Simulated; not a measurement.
# C2H3FSn: atomisation energy

Wanted for C2H3FSn: an atomisation energy.

Computed with an electronic-structure code through its Python package. Level of theory: MP2/def2-SVP.

**1. Starting point**

Bond lengths: F1–C2 1.408 Å, C2–C3 1.451 Å, C2–Sn4 1.994 Å, C3–Sn4 1.980 Å, C3–H5 1.101 Å, Sn4–H6 1.820 Å, Sn4–H7 1.718 Å. Angles: F1–C2–C3 145.2°, F1–C2–Sn4 146.7°, C3–C2–Sn4 68.1°, C2–C3–Sn4 69.1°, C2–C3–H5 144.4°, Sn4–C3–H5 146.2°, C2–Sn4–C3 42.8°, C2–Sn4–H6 116.8°, C2–Sn4–H7 121.8°, C3–Sn4–H6 102.2°, C3–Sn4–H7 107.3°, H6–Sn4–H7 118.3°.

No structure file is read: the coordinates are typed or built in the script.

**2. The code**

run_tae.py reads:

```python
'''Atomisation energy of C2H3FSn at the given geometry.'''

from collections import Counter

import dft as az

BASIS = 'def2-SVP'
METHOD = 'mp2'


def total_energy(molecule, charge=0, unpaired=0):
    calc = molecule.calculation().basis(gaussian=BASIS).correlation(METHOD)
    if charge:
        calc = calc.charge(charge)
    if unpaired:
        calc = calc.spin('collinear', total=unpaired)
    report = calc.run(threads=1).report
    if report['published_state_doubts']:
        print('  doubts:', report['published_state_doubts'])
    return report['free_energy_ev']

GEOMETRY = '''
F     0.94820   -1.53420    1.83440
C     0.45050   -0.76110    0.76840
C     0.36330   -0.63810   -0.67500
Sn   -0.49890    0.90410    0.21890
H     0.68040   -1.08100   -1.63140
H    -2.23530    0.72680   -0.29750
H     0.35300    2.31560   -0.26350
'''


def main() -> None:
    molecule = az.Crystal.molecule()
    for line in GEOMETRY.strip().splitlines():
        symbol, *xyz = line.split()
        molecule = molecule.atom(symbol, [float(v) for v in xyz])

    # Hund ground states
    unpaired = {'F': 1, 'C': 2, 'Sn': 2, 'H': 1}
    counts = Counter(site.symbol for site in molecule.cartesian_sites)
    atom_energy = {s: total_energy(az.Crystal.molecule().atom(s, (0, 0, 0)), 0, unpaired[s]) for s in counts}
    whole = total_energy(molecule, 0, 0)
    for s, e in atom_energy.items():
        print(f'{s:2s} x{counts[s]}  {e:14.5f} eV')
    print(f'C2H3FSn: {whole:.5f} eV')
    split = sum(counts[s] * e for s, e in atom_energy.items()) - whole
    print(f'atomisation energy (no zero-point term): {23.060548 * split:.1f} kcal/mol, {split / sum(counts.values()):.3f} eV an atom')


if __name__ == '__main__':
    main()
```

**3. What the engine is handed**

The engine receives this input (first run):

```yaml
crystal:
  periodic: [false, false, false]
  atoms:
    - { symbol: F, position_ang: [0.0, 0.0, 0.0] }
basis:
  gaussian:
    orbitals: def2-SVP
magnetization:
  spin_polarized: true
  initial_magnetization: 1.0
correlation:
  method: mp2
```

**4. The run**

Run with:

```console
python run_tae.py
```

The program printed:

```text
F  x1     -2705.42218 eV
C  x2     -1025.74186 eV
Sn x1     -5806.69952 eV
H  x3       -13.58606 eV
C2H3FSn: -10625.69971 eV
atomisation energy (no zero-point term): 492.0 kcal/mol, 3.048 eV an atom
```

Wall time 1.5 s (1 thread of Intel Xeon 6975P-C (Granite Rapids), shared host); peak memory 0.22 GiB.

**5. What changed from run to run**

The engine's inputs for some of the other runs:

Run 2, against run 1:

```diff
@@ -4 +4 @@
-    - { symbol: F, position_ang: [0.0, 0.0, 0.0] }
+    - { symbol: C, position_ang: [0.0, 0.0, 0.0] }
@@ -10 +10 @@
-  initial_magnetization: 1.0
+  initial_magnetization: 2.0
```

Run 4, against run 1:

```diff
@@ -4 +4 @@
-    - { symbol: F, position_ang: [0.0, 0.0, 0.0] }
+    - { symbol: H, position_ang: [0.0, 0.0, 0.0] }
```

Run 5, against run 1:

```diff
@@ -4 +4,7 @@
-    - { symbol: F, position_ang: [0.0, 0.0, 0.0] }
+    - { symbol: F, position_ang: [0.9482, -1.5342, 1.8344] }
+    - { symbol: C, position_ang: [0.4505, -0.7611, 0.7684] }
+    - { symbol: C, position_ang: [0.3633, -0.6381, -0.675] }
+    - { symbol: Sn, position_ang: [-0.4989, 0.9041, 0.2189] }
+    - { symbol: H, position_ang: [0.6804, -1.081, -1.6314] }
+    - { symbol: H, position_ang: [-2.2353, 0.7268, -0.2975] }
+    - { symbol: H, position_ang: [0.353, 2.3156, -0.2635] }
@@ -8,3 +13,0 @@
-magnetization:
-  spin_polarized: true
-  initial_magnetization: 1.0
```

Lines on the test bed's own set-up are left out of the output.

**6. The runs side by side**

One row for each of the 5 runs:

```
run   system  unpaired or total moment  energy (eV)  <S²>  iterations in all  CPU time (s)
  1        F                         1   -2705.4222  0.75                 28          0.03
  2        C                         2   -1025.7419  2.01                 30          0.03
  3       Sn                         2   -5806.6995  2.01                 29          0.08
  4        H                         1     -13.5861  0.75                  8          0.01
  5  C2H3FSn                   not set  -10625.6997  0.00                 20          0.97
```

Totals carry meaning only in balanced differences at one level of theory.

**7. Results**

```
                         quantity           value
atomisation energy, no zero point  492.0 kcal/mol
                    runs compared               5
```

In words: Zero-point motion and spin-orbit terms of the atoms are left out, and both would lower it. 492.0 kcal/mol from the electronic energies, without the zero-point term. Caveats:
- The geometry is a force-field or estimated start, not a minimum of this method, and the basis set is short of its limit. All parts are taken at fixed geometry, without zero-point energy.
- def2 sets replace the cores of elements past krypton by effective core potentials.
- In double-zeta sets correlated atomisation energies come out some 10 to 15 % low.
- The spin-orbit lowering of heavy atoms is left out.
